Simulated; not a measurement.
# H on a two-dimensional sheet of Te₂Mo of the 1H type: a probe moved over the surface at fixed height, part 2 of 3

How does the energy of H on a two-dimensional sheet of Te₂Mo of the 1H type (3 atoms of substrate and one adsorbate in a 1 × 1 cell) change over two coordinates at once? A grid of runs gives the map.

DFT PBE+D3(BJ), scalar-relativistic, plane waves, PAW.

### 6 Grid point (4/6, 2/6) of the map's two axes

File input.yaml:

```yaml
crystal:
  lattice:
    - [3.5045967039, 0.0, 0.0]
    - [-1.7522983519, 3.0350697756, 0.0]
    - [0.0, 0.0, 20.7332153152]
  atoms:
    - { symbol: Mo, position: [0.0, 0.0, 0.2805453746] }
    - { symbol: Te, position: [0.3333333333, 0.6666666667, 0.368163606] }
    - { symbol: Te, position: [0.3333333333, 0.6666666667, 0.1929271432] }
    - { symbol: H, position: [1.0, 1.0, 0.4887430705], spin: 1.0 }
basis:
  ecutwfc: 420
kpoints:
  mp_grid: { grid: [9, 9, 1] }
hamiltonian:
  xc: pbe
  pseudopotentials: { kind: paw, paw: { folder: soft_1 } }
  dispersion: d3bj
scf:
  occupations: { method: gaussian, width: 0.05 }
output:
  forces: true
  eigenvalues: true
  populations: true
  write_density: true
  write_potential: true
  elf: true
  volumetric_format: npy
magnetization:
  spin_polarized: true
efield:
  axis: 3
  dipole_correction: true
  ramp_width: 0.04
```

Launch:

```bash
> dft run input.yaml --threads 1 --pin off --max-ram 3072MiB --backend cpu --events-out ev --progress --plain --runs-dir out
```

What it wrote:

```text
Warning: RAYON_NUM_THREADS=1 ignored (pool sized by the plan → 1); use --threads N
Engine: dft, aarch64-unknown-linux-gnu
Pseudopotentials: kind: paw
Pseudopotential: Mo, paw, valence charge 14, recommended cutoff 420 eV (normal), <dir>
Pseudopotential: Te, paw, valence charge 16, recommended cutoff 420 eV (normal), <dir>
Pseudopotential: H, paw, valence charge 1, recommended cutoff 420 eV (normal), <dir>
Functional definition: PBE
  parameter kappa = 0.804
  parameter beta = 0.06672455060314922
  exchange = pbe_x(kappa = kappa, mu = beta*pi^2/3)
  correlation = pbe_c(beta = beta)
Crystal: 4 atoms, lattice volume = 220.533 Å³
Basis set: ecut = 420 eV, 4263 PW (Γ), exchange–correlation on 48×48×288 points (8 copies of the dense FFT grid, shifted against one another)
Bands: 29, of which v1, the nominal top of the filled ones, is band 24 counted from 1 (23 counted from 0)
Symmetry: 6 space group operations
k-points: 12 of 81 (time reversal used)
Non-local potential: Mo, projectors of the file, l = 0: 3, l = 1: 2, l = 2: 2, l = 3: 1
Non-local potential: Te, projectors of the file, l = 0: 2, l = 1: 2, l = 2: 2, l = 3: 1
Non-local potential: H, projectors of the file, l = 0: 2, l = 1: 1
PAW form: soft (Blöchl's): semilocal exchange-correlation on the pseudo side does not see the compensation charge
PAW one-centre angular grid: Mo, 590 points (default); XC on 64 Gauss nodes
PAW one-centre angular grid: Te, 590 points (default); XC on 64 Gauss nodes
PAW one-centre angular grid: H, 110 points (default); XC on 64 Gauss nodes
Starting moments: Σ|m| = 1 μB on 1 of 4 sites
Initial wavefunctions: pseudopotential atomic-orbital guess
Functional: x = pbe(κ = 0.804, μ = 0.2195149727645171), c = pbe(β = 0.06672455060314922)
SCF iter   1: F=—  HF=-18932.489540 eV  |F-HF|=—  |Δ(HF+E_count)|=         —  Δρ=1.44e-2 (↑1.44e-2 ↓1.44e-2)  dr2=2.43e0  dr2_m=5.68e-3  M=1.000 μB ∫|m|=1.003 μB  β_m=1.00  ethr=3.10e-3  p=-0.000 e·Å  D=-1.35e-6 V/Å  ΔV_dip=0.00 eV  dr2_dipole=1.54e-3  V_vac-E_F(+/−)=5.05/5.05 eV  ⟨swp⟩=10.9  Hψ=3919  notcnv=0
efield: sawtooth ramp at fractional position 0.8208 (placed from the atoms, in the widest stretch of the axis that holds none; the zero of the levels goes with the place), width 0.0400; the density the first Hamiltonian is built on has a dipole p = -0.000 e·Å; the dipole correction subtracts the counter field D = -1.35e-6 V/Å, which shifts the + side's vacuum level by +0.00 eV against the − side's; the planar-averaged density in the ramp window peaks in size at 1.9e-6 e/Å³
preconditioner: auto → Resta (q_TF=auto, 2.109 Å⁻¹)  ε∞=3.1  [insulator: Δε(μ)=1.086 eV  Ē_g=7.534 eV  σ=0.050 eV  W_gap=1.00  n_scr=30 (ndim 8)  ℏωp=10.9 eV  f_vac=0.576  D(μ)=0.00/eV (n_scr^D=0)  ε∞_Penn≈3.1  vacuum switching on, ρ_ref=4.1e-3 e/Å³]
spin=Collinear: Resta preconditioning applied to the charge; magnetization (m = ρ↑ − ρ↓) channel mixes plain (no charge-response kernel on spin).
SCF iter   2: F=—  HF=-18932.052714 eV  |F-HF|=—  |Δ(HF+E_count)|=   4.37e-1  Δρ=6.92e-3 (↑6.92e-3 ↓6.64e-3)  dr2=8.81e-1  dr2_m=2.03e-3  M=1.000 μB ∫|m|=1.006 μB  β_m=1.00  ethr=3.10e-3  p=-0.007 e·Å  D=-5.47e-3 V/Å  ΔV_dip=0.11 eV  dr2_dipole=4.76e-5  V_vac-E_F(+/−)=5.34/5.23 eV  ⟨swp⟩=2.7  Hψ=1147  notcnv=0  defer=23  κ⁻¹=1.0e0(r=1)
SCF iter   3: F=—  HF=-18931.932757 eV  |F-HF|=—  |Δ(HF+E_count)|=   1.20e-1  Δρ=5.37e-3 (↑5.37e-3 ↓5.13e-3)  dr2=3.13e-1  dr2_m=1.06e-3  M=1.000 μB ∫|m|=1.009 μB  β_m=1.00  ethr=1.87e-3  p=-0.006 e·Å  D=-5.27e-3 V/Å  ΔV_dip=0.11 eV  dr2_dipole=3.01e-4  V_vac-E_F(+/−)=4.94/4.83 eV  ⟨swp⟩=2.2  Hψ=791  notcnv=0  defer=25  κ⁻¹=8.7e-2(r=2)
SCF iter   4: F=—  HF=-18931.866390 eV  |F-HF|=—  |Δ(HF+E_count)|=   6.64e-2  Δρ=1.87e-3 (↑1.87e-3 ↓1.76e-3)  dr2=2.26e-2  dr2_m=1.21e-4  M=1.000 μB ∫|m|=1.010 μB  β_m=1.00  ethr=6.67e-4  p=-0.013 e·Å  D=-1.08e-2 V/Å  ΔV_dip=0.22 eV  dr2_dipole=8.52e-7  V_vac-E_F(+/−)=4.63/4.41 eV  ⟨swp⟩=3.2  Hψ=1230  notcnv=0  defer=25  κ⁻¹=1.7e-3(r=3)
SCF iter   5: F=—  HF=-18931.865320 eV  |F-HF|=—  |Δ(HF+E_count)|=   1.07e-3  Δρ=9.80e-4 (↑9.80e-4 ↓9.19e-4)  dr2=7.59e-3  dr2_m=4.72e-5  M=1.000 μB ∫|m|=1.010 μB  β_m=1.00  ethr=4.81e-5  p=-0.013 e·Å  D=-1.03e-2 V/Å  ΔV_dip=0.21 eV  dr2_dipole=4.27e-4  V_vac-E_F(+/−)=4.66/4.45 eV  ⟨swp⟩=3.0  Hψ=1480  notcnv=0  defer=26  κ⁻¹=1.6e-3(r=4)
SCF iter   6: F=—  HF=-18931.865322 eV  |F-HF|=—  |Δ(HF+E_count)|=   1.31e-6  Δρ=3.19e-4 (↑3.19e-4 ↓3.08e-4)  dr2=1.42e-3  dr2_m=3.99e-6  M=1.000 μB ∫|m|=1.010 μB  β_m=1.00  ethr=1.61e-5  p=-0.017 e·Å  D=-1.37e-2 V/Å  ΔV_dip=0.28 eV  dr2_dipole=4.21e-8  V_vac-E_F(+/−)=4.65/4.36 eV  ⟨swp⟩=2.4  Hψ=1015  notcnv=0  defer=26  κ⁻¹=4.9e-5(r=5)
SCF iter   7: F=—  HF=-18931.866032 eV  |F-HF|=—  |Δ(HF+E_count)|=   7.11e-4  Δρ=2.87e-4 (↑2.87e-4 ↓2.82e-4)  dr2=2.62e-3  dr2_m=1.27e-6  M=1.000 μB ∫|m|=1.011 μB  β_m=1.20  ethr=3.03e-6  p=-0.018 e·Å  D=-1.44e-2 V/Å  ΔV_dip=0.30 eV  dr2_dipole=1.12e-5  V_vac-E_F(+/−)=4.59/4.29 eV  ⟨swp⟩=2.5  Hψ=1334  notcnv=0  defer=26
Mixer restart at iter 7: flushing history
spin-set hold released at iteration 7 (site moments contracting): the magnetisation degrees of freedom join the quasi-Newton model from the next iteration; the mixer history was flushed
SCF iter   8: F=—  HF=-18931.865703 eV  |F-HF|=—  |Δ(HF+E_count)|=   3.30e-4  Δρ=2.17e-4 (↑2.17e-4 ↓2.16e-4)  dr2=5.41e-4  dr2_m=8.76e-8  M=1.000 μB ∫|m|=1.011 μB  β_m=1.20  ethr=3.03e-6  p=-0.018 e·Å  D=-1.48e-2 V/Å  ΔV_dip=0.31 eV  dr2_dipole=1.94e-9  V_vac-E_F(+/−)=4.61/4.30 eV  ⟨swp⟩=2.0  Hψ=852  notcnv=0  defer=26  κ⁻¹=1.0e0(r=1)
density mixer auto → broyden: gapped, with many states about μ (density of states about μ 0.32 of a free-electron gas's, 30 screened modes)
SCF iter   9: F=—  HF=-18931.865622 eV  |F-HF|=—  |Δ(HF+E_count)|=   8.06e-5  Δρ=1.12e-4 (↑1.12e-4 ↓1.11e-4)  dr2=1.88e-4  dr2_m=8.91e-9  M=1.000 μB ∫|m|=1.011 μB  β_m=1.20  ethr=1.15e-6  p=-0.018 e·Å  D=-1.48e-2 V/Å  ΔV_dip=0.31 eV  dr2_dipole=1.76e-6  V_vac-E_F(+/−)=4.61/4.30 eV  ⟨swp⟩=2.0  Hψ=824  notcnv=0  defer=26  κ⁻¹=1.6e-1(r=2)
SCF iter  10: F=—  HF=-18931.865617 eV  |F-HF|=—  |Δ(HF+E_count)|=   5.64e-6  Δρ=5.39e-5 (↑5.38e-5 ↓5.39e-5)  dr2=1.68e-5  dr2_m=1.08e-9  M=1.000 μB ∫|m|=1.011 μB  β_m=1.20  ethr=3.99e-7  p=-0.018 e·Å  D=-1.51e-2 V/Å  ΔV_dip=0.31 eV  dr2_dipole=6.09e-10  V_vac-E_F(+/−)=4.62/4.30 eV  ⟨swp⟩=2.0  Hψ=852  notcnv=0  defer=26  κ⁻¹=2.4e-3(r=3)
SCF iter  11: F=—  HF=-18931.865694 eV  |F-HF|=—  |Δ(HF+E_count)|=   7.74e-5  Δρ=1.70e-5 (↑1.67e-5 ↓1.70e-5)  dr2=2.53e-6  dr2_m=4.91e-9  M=1.000 μB ∫|m|=1.011 μB  β_m=1.20  ethr=3.58e-8  p=-0.018 e·Å  D=-1.52e-2 V/Å  ΔV_dip=0.31 eV  dr2_dipole=3.09e-7  V_vac-E_F(+/−)=4.62/4.30 eV  ⟨swp⟩=2.3  Hψ=986  notcnv=0  defer=26  κ⁻¹=1.5e-3(r=4)
SCF iter  12: F=—  HF=-18931.865696 eV  |F-HF|=—  |Δ(HF+E_count)|=   1.91e-6  Δρ=7.48e-6 (↑7.43e-6 ↓7.48e-6)  dr2=6.05e-7  dr2_m=4.18e-10  M=1.000 μB ∫|m|=1.011 μB  β_m=1.20  ethr=5.39e-9  p=-0.019 e·Å  D=-1.53e-2 V/Å  ΔV_dip=0.32 eV  dr2_dipole=7.10e-9  V_vac-E_F(+/−)=4.61/4.30 eV  ⟨swp⟩=2.1  Hψ=886  notcnv=0  defer=26  κ⁻¹=4.0e-5(r=5)
SCF iter  13: F=—  HF=-18931.865697 eV  |F-HF|=—  |Δ(HF+E_count)|=   5.70e-7  Δρ=3.56e-6 (↑3.30e-6 ↓3.56e-6)  dr2=1.70e-7  dr2_m=1.76e-9  M=1.000 μB ∫|m|=1.011 μB  β_m=1.20  ethr=1.29e-9  p=-0.019 e·Å  D=-1.53e-2 V/Å  ΔV_dip=0.32 eV  dr2_dipole=3.97e-9  V_vac-E_F(+/−)=4.61/4.30 eV  ⟨swp⟩=2.0  Hψ=877  notcnv=0  defer=26  κ⁻¹=2.7e-5(r=6)
SCF iter  14: F=-18931.865697 eV  HF=-18931.865697 eV  |F-HF|=3.65e-9  |Δ(HF+E_count)|=   1.21e-7  Δρ=1.79e-6 (↑1.68e-6 ↓1.79e-6)  dr2=1.55e-8  dr2_m=1.46e-10  M=1.000 μB ∫|m|=1.011 μB  ethr=2.13e-10  p=-0.019 e·Å  D=-1.53e-2 V/Å  ΔV_dip=0.32 eV  dr2_dipole=6.63e-10  V_vac-E_F(+/−)=4.61/4.30 eV  ⟨swp⟩=18.0  Hψ=5195  notcnv=0
SCF 1 converged in 14 iterations: F = -18931.865697 eV  dr2 = 1.55e-8
WARN: The output density's exchange-correlation potential varies sharply where the density is thin. Do not read a vacuum level from v_tot or v_xc, or from such a field of the output density. On a cell that repeats whose density bears no net charge and no dipole along the vacuum's axis use v_es (v_loc + v_h of the components); under efield.dipole_correction with no amplitude use v_es + v_field, which holds any external_charges[].barrier, or the levels of the report's work_function block, which leave it out; under a non-zero efield.amplitude the vacuum is tilted and has no level; on a cell that repeats and bears such a dipole with no correction it is tilted too, and efield.dipole_correction with no amplitude gives each side of its ramp a level where efield: is served; in a cell that repeats whose density bears a net charge (total_charge, or a fill off its count) it is curved and has none; of a slab under crystal.periodic whose density bears no net charge use v_es, which has a level on each side, short of where the two are joined; of another it falls or rises all the way out and has none; of a slab beside external_charges read slab_vacuum_level instead, which it has where they leave it neutral. The grid or the basis barely resolves most such structure, and the values can differ between equally converged runs; as a rule a tighter scf.convergence.dr2_threshold does not remove it. Where the density itself ripples (under the LDA too) a higher basis.ecutwfc lessens it. The files hold the spikes' plane waves up to the density's cutoff. Files: v_tot_of_output_density and the like, and their columns of v_z.tsv (output.write_potential); v_xc_of_output_density and the like, and their columns of v_comp_z.tsv (output.write_potential_components). Measured: with its Gaussian average of σ = 0.25 Å subtracted twice, the exchange-correlation potential is over 0.1 eV at 341 of the grid points where the equally averaged density (valence and model cores) is under 1e-3 e/Å³, and 0.378 eV at the most among them, at an averaged density of 9.4e-4 e/Å³. The input density's (outcome.potential() and, of a run that writes arrays, v_tot and v_xc) is over 0.1 eV, so measured, at 337 points of its own thin density, 0.378 eV at the most. See output.write_potential in the manual, Limitations
this state was not tested for a lower state beside it, because the mixer in use, unlike msr1, does not test its closes by its own steps (another_mixer; see scf.mixing.algorithm and scf.lower_state_search)
SCF converged after 14 iterations
Magnetization: 1.0000 μB (24.0000 up, 23.0000 down)
Absolute magnetization: 1.0111 μB (∫|ρ↑−ρ↓|, with the PAW one-centre terms)
Spin contamination: 0.0028 ħ² per cell (⟨S²⟩ above its minimum at these occupations)
Per-site moments (μB) at R_I (Å): [(0.03769285533779961, 1.121676125516333), (0.027140909492984516, 1.121676125516333), (-0.0001672949242139815, 1.1216761255163332), (0.8484671755794243, 1.3266904249315523)]
Free energy (F): -18931.865697 eV
Harris-Foulkes:  -18931.865697 eV  (|F-HF|=3.65e-9)
Internal energy: -18931.865697 eV  (E = F + TS)
E sigma→0 (E₀):  -18931.865697 eV
Fermi energy:    1.521595 eV
Dipole field:    D = -0.015377 V/Å  (p = -0.018740 e·Å, saw-weighted, corrected)
Work function:   Φ+ = 4.6147 eV   Φ− = 4.2959 eV
Levels:          The Fermi level and band energies are counted from a zero that moves with the ramp; work functions are not
--- Per-component energies (eV) ---
  E_band       = -1094.109431
  E_kinetic    = 779.493871
  E_local      = -37395.602902  (includes V_loc(G=0)·N_el)
  E_nonlocal   = 283.046915
  E_hartree    = 18314.150275
  E_xc         = -428.857021
  E_vxc        = -433.537403  (∫ρ·V_xc dr)
  E_paw        = -12556.620589  (= ΣΔE_a)
  E_vpaw       = -954.969008  (= ΣTr[D̂ρ^β])
  E_aug_tail   = -0.000500  (compensation charges beyond the density's cutoff)
  E_efield     = 0.000144  (sawtooth field / dipole correction)
  E_vefield    = -0.836710  (∫n·V_field dr)
  E_ewald      = 12073.813440
  E_disp       = -1.289329  (pairwise vdW)
  E_smearing   = -0.000000  (= −TS)
  E_closure    = 0.000000  (closes the sum)
  Σ components = -18931.865697   (vs F -18931.865697, Δ=0.00e0)
--- Forces (eV/Å), atoms counted from 1 ---
  atom   1  Mo     0.00000000     0.00000000     0.00458328
  atom   2  Te     0.00000000    -0.00000000     0.08383724
  atom   3  Te     0.00000000    -0.00000000     0.00477678
  atom   4  H      0.00000000     0.00000000    -0.09321674
  max |Σ_I F_I| component: 1.94e-5 eV/Å
--- Band table (eV; the first three rows and the last of 24) ---
  k-point 0 ↑: bands = ["-59.6767", "-35.5666", "-35.5666", "-35.5424", "-35.5424", "-35.5013", "-35.5013", "-35.4820", "-35.4706", "-35.4706", "-35.4487", "-33.8499", "-33.6812", "-33.6812", "-11.7304", "-10.8098", "-4.2574", "-2.4477", "-0.6196", "-0.6196", "-0.3444", "0.1549", "0.1549", "0.7013", "4.1769", "4.1769", "4.4511", "4.4511", "5.2705"]
  k-point 1 ↑: bands = ["-59.6756", "-35.5664", "-35.5638", "-35.5433", "-35.5397", "-35.5030", "-35.5020", "-35.4809", "-35.4729", "-35.4711", "-35.4474", "-33.8415", "-33.6982", "-33.6844", "-11.5554", "-10.6861", "-4.0718", "-2.3721", "-0.9990", "-0.7004", "-0.4754", "-0.0669", "0.2822", "0.6831", "3.5479", "3.6331", "4.0867", "4.3054", "5.5048"]
  k-point 2 ↑: bands = ["-59.6727", "-35.5672", "-35.5567", "-35.5451", "-35.5331", "-35.5071", "-35.5038", "-35.4800", "-35.4759", "-35.4724", "-35.4442", "-33.8205", "-33.7411", "-33.6924", "-11.0599", "-10.3373", "-3.5980", "-2.2956", "-1.9348", "-1.2757", "-0.5465", "-0.0877", "0.0473", "0.3243", "2.6778", "3.3071", "3.3769", "4.5225", "6.0585"]
  k-point 11 ↓: bands = ["-59.6402", "-35.5619", "-35.5434", "-35.5319", "-35.5279", "-35.5104", "-35.5010", "-35.4789", "-35.4771", "-35.4641", "-35.4368", "-33.7720", "-33.7393", "-33.7305", "-9.3082", "-9.1286", "-3.5915", "-3.4595", "-2.8778", "-2.0720", "-1.9377", "-0.8138", "0.9987", "2.1826", "2.7977", "3.5906", "3.7955", "5.1303", "6.0857"]
--- Löwdin populations: 4 sites ---
  site symbol       q [e]    m [muB]
     0     Mo     14.0914     0.0481
     1     Te     15.8264     0.0144
     2     Te     15.8536     0.0007
     3      H      1.0236     0.9314
  spilling = 0.004363 (of n_electrons = 47.000000)
```

It took 17 s on 1 thread of Arm Neoverse V2, shared host; peak memory 0.45 GiB.

Read from this run: gap on the mesh 1.05 eV; ionisation potential 5.14 eV (top face), 4.82 eV (bottom face); electron affinity 4.09 eV (top face), 3.77 eV (bottom face); dipole along +c -0.019 e·Å per cell.

Plane-averaged electrostatic potential energy of an electron across the slab, counted from the valence-band top:

z (Å), V (eV) and a bar:
```
     0.00       4.82 #############################
     0.29       4.82 #############################
     0.58       4.81 #############################
     0.86       4.81 #############################
     1.44       4.76 #############################
     1.73       4.70 #############################
     2.02       4.55 #############################
     2.30       4.23 ############################
     2.59       3.50 ###########################
     2.88       1.89 #########################
     3.17      -2.06 ##################
     3.74      -6.94 ##########
     4.03      -6.43 ###########
     4.32      -7.41 #########
     4.61      -7.10 #########
     4.90      -4.76 #############
     5.18      -6.80 ##########
     5.47     -11.29 ##
     6.05     -12.72 
     6.34      -8.61 #######
     6.62      -4.90 #############
     6.91      -6.12 ###########
     7.20      -7.68 ########
     7.49      -6.72 ##########
     7.77      -6.60 ##########
     8.35      -4.14 ##############
     8.64       0.76 #######################
     8.93       3.05 ##########################
     9.21       3.97 ############################
     9.50       4.12 ############################
     9.79       3.45 ###########################
    10.08       2.31 #########################
    10.65       4.28 #############################
    10.94       4.76 #############################
    11.23       4.97 ##############################
    11.52       5.07 ##############################
    11.81       5.11 ##############################
    12.09       5.12 ##############################
    12.38       5.13 ##############################
    12.96       5.14 ##############################
    13.25       5.14 ##############################
    13.53       5.14 ##############################
    13.82       5.14 ##############################
    14.11       5.14 ##############################
    14.40       5.14 ##############################
    14.69       5.14 ##############################
    15.26       5.14 ##############################
    15.55       5.14 ##############################
    15.84       5.14 ##############################
    16.13       5.14 ##############################
```

By site:

| atom | moment in the atom's sphere (μB) | Löwdin electrons |
| --- | --- | --- |
| Mo1 | 0.04 | 14.09 |
| Te2 | 0.03 | 15.83 |
| Te3 | 0.00 | 15.85 |
| H4 | 0.85 | 1.02 |

The Löwdin counts miss 0.20 of the 47 electrons, which the atomic orbitals do not span, so they are no charges.

Density in a lattice plane of the grid's cell (edges 3.50 and 20.73 Å, at 0.000 of the third edge), which holds Mo and H.

Ten even steps from ' ' (0.00 e/Å³) to '@' (5.90 e/Å³):
```
            
            
            
            
            
            
            
            
            
..          
            
            
            
@@==      ==
++::      ::
            
            
            
            
            
```
Columns run along the first of these edges and rows up along the second, over one cell in 6 and 20 even steps from the bottom left corner. Atoms in the plane (fractional): Mo at (0.00, 0.28), H at (0.00, 0.49).

ELF in the same plane.

Ten even steps from ' ' (0.00) to '@' (1.00):
```
            
            
            
            
            
            
            
++::      ::
@@@@::  ::@@
@@@@##  ##@@
%%++  ..  ++
  ..****++..
::--++==++--
****..--..**
**==::==::==
::==++==++==
  ..**##**..
    ..--..  
            
            
```
Columns run along the first of these edges and rows up along the second, over one cell in 6 and 20 even steps from the bottom left corner. Atoms in the plane (fractional): Mo at (0.00, 0.28), H at (0.00, 0.49).

Both are smooth fields of the valence electrons: close to the nuclei they are not physical.

Spin density (up less down) in a lattice plane of the grid's cell (edges 3.50 and 20.73 Å, at 0.000 of the third edge), which holds Mo and H.

Values in e/Å³, 12 rows by 6 columns:
```
0.00 0.00 0.00 0.00 0.00 0.00
0.00 0.00 0.00 0.00 0.00 0.00
0.00 0.00 0.00 0.00 0.00 0.00
0.00 0.00 0.00 0.00 0.00 0.00
0.00 0.00 0.00 0.00 0.00 0.00
0.87 0.19 0.02 0.01 0.02 0.19
0.01 0.00 0.00 0.00 0.00 0.00
0.01 0.00 0.00 0.00 0.00 0.00
0.01 0.01 0.00 0.00 0.00 0.01
0.00 0.00 0.00 0.00 0.00 0.00
0.00 0.00 0.00 0.00 0.00 0.00
0.00 0.00 0.00 0.00 0.00 0.00
```
Columns run along the first of these edges and rows up along the second, over one cell in 6 and 12 even steps from the bottom left corner. Atoms in the plane (fractional): Mo at (0.00, 0.28), H at (0.00, 0.49).

Maxima of ELF outside the ion cores: 1.00 beside H, off the lines to its neighbours, 1.2 Å from H; 1.00 at H; 0.87 beside Te, off the lines to its neighbours, 1.4 Å from Te.

### 7 The same system, input altered

Changes to input.yaml since step 6:

```diff
@@ -20,2 +20,3 @@
   occupations: { method: gaussian, width: 0.05 }
+  max_iter: 80
 output:
@@ -23,7 +24,2 @@
   eigenvalues: true
-  populations: true
-  write_density: true
-  write_potential: true
-  elf: true
-  volumetric_format: npy
 magnetization:
@@ -34 +30,2 @@
   ramp_width: 0.04
+total_charge: 6
```

Launch:

```bash
> dft run input.yaml --threads 1 --pin off --max-ram 3072MiB --backend cpu --events-out ev --progress --plain --runs-dir out
```

What it wrote:

```text
Error: efield: with total_charge ≠ 0 without external_charges — the saw-weighted dipole of a charged cell depends on the ramp position (the isolated-slab reference a dipole correction restores does not exist for a charged slab), so the field energy is ill-defined under the jellium convention; neutralise the cell or drop the efield: block, which crystal.periodic lets a charged slab do
```

Run time: 0.02 s. Hardware: 1 thread of Arm Neoverse V2, shared host; peak memory 0.032 GiB.

### 8 Diagnosis

The run ended at the input check. It says: «efield: with total_charge ≠ 0 without external_charges — the saw-weighted dipole of a charged cell depends on the ramp position (the isolated-slab reference a dipole correction restores does not exist for a charged slab) ...»

In the input, total_charge is 6. The typed charge changes the electron count, so this is no longer the system that was meant.

Remedy: delete total_charge (the default then holds).

[end of part 2 of 3]
